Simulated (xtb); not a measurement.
# One shape, several levels: doublet CH7B2NO+

Aim: a comparison of 3 runs (GFN2-xTB, GFN0-xTB, GFN1-xTB) of doublet CH7B2NO+. 

Program for the calculation: xtb 6.7.1.

17 further runs of the same task are left out: 17 set aside as unsound or not needed.

## 1. The system as given

CH7B2NO+: 12 atoms, total charge +1, spin state doublet. As SMILES of the parent species, `BOBNC`. The shape is that of a GFN2-xTB optimisation. This is one conformer, not always the lowest. That shape belongs to the parent species and isn't relaxed for this state.

Bond lengths: B1–O2 1.295 Å, O2–B3 1.325 Å, B3–N4 1.402 Å, N4–C5 1.442 Å, B1–H6 1.185 Å, B1–H7 1.186 Å, B3–H8 1.178 Å, N4–H9 1.009 Å, C5–H10 1.094 Å, C5–H11 1.095 Å, C5–H12 1.088 Å. Some angles: B1–O2–B3 178.0°, O2–B3–N4 120.2°, B3–N4–C5 127.7°, O2–B1–H6 119.9°, O2–B1–H7 120.1°, O2–B3–H8 120.1°, N4–B3–H8 119.8°, B3–N4–H9 119.3°, C5–N4–H9 113.0°, N4–C5–H10 111.1°.

## 2. Energy and forces at GFN2-xTB (run 1)

struc.xyz

```xyz
12
CH7B2NO
B     -0.967760     1.947420     1.706120
O     -0.725670     0.845370     1.071380
B     -0.433440    -0.280920     0.437340
N      0.466850    -0.270870    -0.637750
C      0.885660    -1.388710    -1.447350
H     -1.862750     2.644100     1.361540
H     -0.296970     2.259050     2.632840
H     -0.931560    -1.293590     0.773410
H      0.885990     0.601850    -0.923500
H      1.972530    -1.512130    -1.416040
H      0.585090    -1.255820    -2.491750
H      0.422040    -2.295750    -1.066220
```

Started as:

```
$ xtb struc.xyz --grad --gfn 2 --chrg 1 --uhf 1 > out.txt 2> xtb.err
```

The log of the run:

```text
* xtb version 6.7.1
[...]
          :  # basis functions                  27          :
[...]
          :  # electrons                        27          :
[...]
          :  Hamiltonian                  GFN2-xTB          :
[...]
          :  net charge                          1          :
          :  unpaired electrons                  1          :
[...]
   *** convergence criteria satisfied after 14 iterations ***
[...]
         ::                     SUMMARY                     ::
         :::::::::::::::::::::::::::::::::::::::::::::::::::::
         :: total energy             -14.804599337302 Eh    ::
         :: gradient norm              0.052276860711 Eh/a0 ::
         :: HOMO-LUMO gap              4.743391253590 eV    ::
         ::.................................................::
         :: SCC energy               -14.977951936495 Eh    ::
         :: -> isotropic ES            0.125721656526 Eh    ::
         :: -> anisotropic ES         -0.005895234522 Eh    ::
         :: -> anisotropic XC          0.006445232527 Eh    ::
         :: -> dispersion             -0.003990231205 Eh    ::
         :: repulsion energy           0.173352599193 Eh    ::
         :: add. restraining           0.000000000000 Eh    ::
         :: total charge               1.000000000008 e     ::
         :::::::::::::::::::::::::::::::::::::::::::::::::::::
[...]
        14        1.0000           -0.5826810             -15.8556 (HOMO)
        15                         -0.4083646             -11.1122 (LUMO)
[...]
     #   Z          covCN         q      C6AA      α(0)
     1   5 B        2.657     0.283    17.420     7.029
     2   8 O        1.577    -0.151    16.644     5.505
     3   5 B        2.569     0.307    17.671     7.182
     4   7 N        2.608    -0.121    23.643     7.222
     5   6 C        3.683    -0.075    22.160     6.741
     6   1 H        0.933     0.085     1.927     2.171
     7   1 H        0.933     0.085     1.928     2.171
     8   1 H        0.936    -0.010     3.226     2.808
     9   1 H        0.860     0.210     1.055     1.609
    10   1 H        0.924     0.137     1.481     1.903
    11   1 H        0.924     0.140     1.462     1.891
    12   1 H        0.925     0.110     1.700     2.039
[...]
     #   Z sym  total        # sym  WBO       # sym  WBO       # sym  WBO
 ---------------------------------------------------------------------------
     1   5 B    3.301 --     2 O    1.489     6 H    0.816     7 H    0.815
                             4 N    0.100
     2   8 O    2.769 --     1 B    1.489     3 B    1.146
     3   5 B    3.405 --     4 N    1.211     2 O    1.146     8 H    0.942
     4   7 N    3.540 --     3 B    1.211     5 C    1.089     9 H    0.930
                             1 B    0.100
     5   6 C    3.916 --     4 N    1.089    12 H    0.974    10 H    0.907
                            11 H    0.901
     6   1 H    0.940 --     1 B    0.816
     7   1 H    0.940 --     1 B    0.815
     8   1 H    1.000 --     3 B    0.942
     9   1 H    0.956 --     4 N    0.930
    10   1 H    0.947 --     5 C    0.907
[...]
molecular dipole:
                 x           y           z       tot (Debye)
 q only:       -0.019       0.747       0.225
   full:        0.106       0.915       0.107       2.357
molecular quadrupole (traceless):
[...]
          | TOTAL ENERGY              -14.804599337302 Eh   |
          | GRADIENT NORM               0.052276860711 Eh/α |
          | HOMO-LUMO GAP               4.743391253590 eV   |
           -------------------------------------------------
[...]
```

Standard error:

```text
normal termination of xtb
```

Run time: 0.03 s. Hardware: 1 thread of Intel Xeon 6975P-C (Granite Rapids), shared host.

## 3. Energy and gradient at GFN0-xTB (run 2)

mol.xyz

```xyz
12

B     -0.96776     1.94742     1.70612
O     -0.72567     0.84537     1.07138
B     -0.43344    -0.28092     0.43734
N      0.46685    -0.27087    -0.63775
C      0.88566    -1.38871    -1.44735
H     -1.86275     2.64410     1.36154
H     -0.29697     2.25905     2.63284
H     -0.93156    -1.29359     0.77341
H      0.88599     0.60185    -0.92350
H      1.97253    -1.51213    -1.41604
H      0.58509    -1.25582    -2.49175
H      0.42204    -2.29575    -1.06622
```

Started as:

```
$ xtb --gfn 0 --chrg 1 --uhf 1 --grad -- mol.xyz > run.log 2> xtb.err
```

The log of the run (excerpt; [...] marks lines left out):

```text
* xtb version 6.7.1
[...]
          :  # basis functions                  34          :
[...]
          :  # electrons                        27          :
[...]
 Zeroth order Hamiltonian       ...        0 min,  0.000 sec ( 16.260%)
[...]
         ::                     SUMMARY                     ::
         :::::::::::::::::::::::::::::::::::::::::::::::::::::
         :: total energy             -13.226293348513 Eh    ::
         :: gradient norm              0.036364580785 Eh/a0 ::
         :: HOMO-LUMO gap              5.417272139200 eV    ::
         ::.................................................::
         :: H0 energy                -14.695344765047 Eh    ::
         :: repulsion energy           0.196156175496 Eh    ::
         :: electrostat energy         1.309417696018 Eh    ::
         :: -> Gsolv                   0.000000000000 Eh    ::
         ::    -> Gsasa                0.000000000000 Eh    ::
         ::    -> Gshift               0.000000000000 Eh    ::
         :: dispersion energy         -0.002088591002 Eh    ::
         :: short-range corr.         -0.034433863978 Eh    ::
         :: add. restraining           0.000000000000 Eh    ::
         :: total charge               1.000000000000 e     ::
         :::::::::::::::::::::::::::::::::::::::::::::::::::::
[...]
        14        1.0000           -0.4143777             -11.2758 (HOMO)
        15                         -0.2152966              -5.8585 (LUMO)
[...]
          | TOTAL ENERGY              -13.226293348513 Eh   |
          | GRADIENT NORM               0.036364580785 Eh/α |
          | HOMO-LUMO GAP               5.417272139200 eV   |
           -------------------------------------------------
[...]
```

Standard error:

```text
normal termination of xtb
```

It took 0.034 s on 1 thread of Intel Xeon 6975P-C (Granite Rapids), shared host.

## 4. Energy and forces at GFN1-xTB (run 3)

in.coord

```
$coord angs
    -0.9677600     1.9474200     1.7061200  B
    -0.7256700     0.8453700     1.0713800  O
    -0.4334400    -0.2809200     0.4373400  B
     0.4668500    -0.2708700    -0.6377500  N
     0.8856600    -1.3887100    -1.4473500  C
    -1.8627500     2.6441000     1.3615400  H
    -0.2969700     2.2590500     2.6328400  H
    -0.9315600    -1.2935900     0.7734100  H
     0.8859900     0.6018500    -0.9235000  H
     1.9725300    -1.5121300    -1.4160400  H
     0.5850900    -1.2558200    -2.4917500  H
     0.4220400    -2.2957500    -1.0662200  H
$end
```

Started as:

```
$ xtb in.coord --chrg 1 --uhf 1 --gfn 1 --grad | tee out.txt
```

The log of the run:

```text
* xtb version 6.7.1
[...]
          :  # basis functions                  34          :
[...]
          :  # electrons                        27          :
[...]
          :  Hamiltonian                  GFN1-xTB          :
[...]
          :  net charge                          1          :
          :  unpaired electrons                  1          :
[...]
   *** convergence criteria satisfied after 13 iterations ***
[...]
         ::                     SUMMARY                     ::
         :::::::::::::::::::::::::::::::::::::::::::::::::::::
         :: total energy             -16.148217938920 Eh    ::
         :: gradient norm              0.056072400052 Eh/a0 ::
         :: HOMO-LUMO gap              5.393397818738 eV    ::
         ::.................................................::
         :: SCC energy               -16.344199081684 Eh    ::
         :: -> electrostatic           0.123301040043 Eh    ::
         :: repulsion energy           0.199035403230 Eh    ::
         :: dispersion energy         -0.003054260466 Eh    ::
         :: halogen bond corr.         0.000000000000 Eh    ::
         :: add. restraining           0.000000000000 Eh    ::
         :: total charge               1.000000000000 e     ::
         :::::::::::::::::::::::::::::::::::::::::::::::::::::
[...]
        14        1.0000           -0.6214399             -16.9102 (HOMO)
        15                         -0.4232362             -11.5168 (LUMO)
[...]
     #   Z sym  total        # sym  WBO       # sym  WBO       # sym  WBO
 ---------------------------------------------------------------------------
     1   5 B    3.121 --     2 O    1.320     6 H    0.811     7 H    0.810
                             4 N    0.109
     2   8 O    2.503 --     1 B    1.320     3 B    1.079
     3   5 B    3.251 --     4 N    1.109     2 O    1.079     8 H    0.941
     4   7 N    3.388 --     3 B    1.109     5 C    1.022     9 H    0.908
                             1 B    0.109
     5   6 C    3.910 --     4 N    1.022    12 H    0.984    10 H    0.931
                            11 H    0.926
     6   1 H    0.958 --     1 B    0.811
     7   1 H    0.957 --     1 B    0.810
     8   1 H    0.995 --     3 B    0.941
     9   1 H    0.938 --     4 N    0.908
    10   1 H    0.965 --     5 C    0.931
[...]
          | TOTAL ENERGY              -16.148217938920 Eh   |
          | GRADIENT NORM               0.056072400052 Eh/α |
          | HOMO-LUMO GAP               5.393397818738 eV   |
           -------------------------------------------------
[...]
```

Standard error:

```text
normal termination of xtb
```

Run time: 0.03 s. Hardware: 1 thread of Intel Xeon 6975P-C (Granite Rapids), shared host.

## 5. Overview of the runs

| run | level | energy (Eh) | HOMO energy (eV) | LUMO energy (eV) | dispersion energy (kJ/mol) | wall time |
| --- | --- | --- | --- | --- | --- | --- |
| 1 | GFN2-xTB | -14.804599 | -15.86 | -11.11 | -10.48 | 0.03 s |
| 2 | GFN0-xTB | -13.226293 | -11.28 | -5.86 | -5.48 | 0.034 s |
| 3 | GFN1-xTB | -16.148218 | -16.91 | -11.52 | -8.02 | 0.03 s |

## 6. Summary of results

```
                          quantity         value
               run 3: total energy  -16.14822 Eh
run 3: HOMO energy (partly filled)     -16.91 eV
                run 3: LUMO energy     -11.52 eV
          run 3: dispersion energy  -8.02 kJ/mol
   run 3: largest force on an atom    1.951 eV/Å
```

Force-field and semi-empirical energies have zeros of their own, so their totals don't compare. All runs together took 0.094 s, the longest 0.034 s.
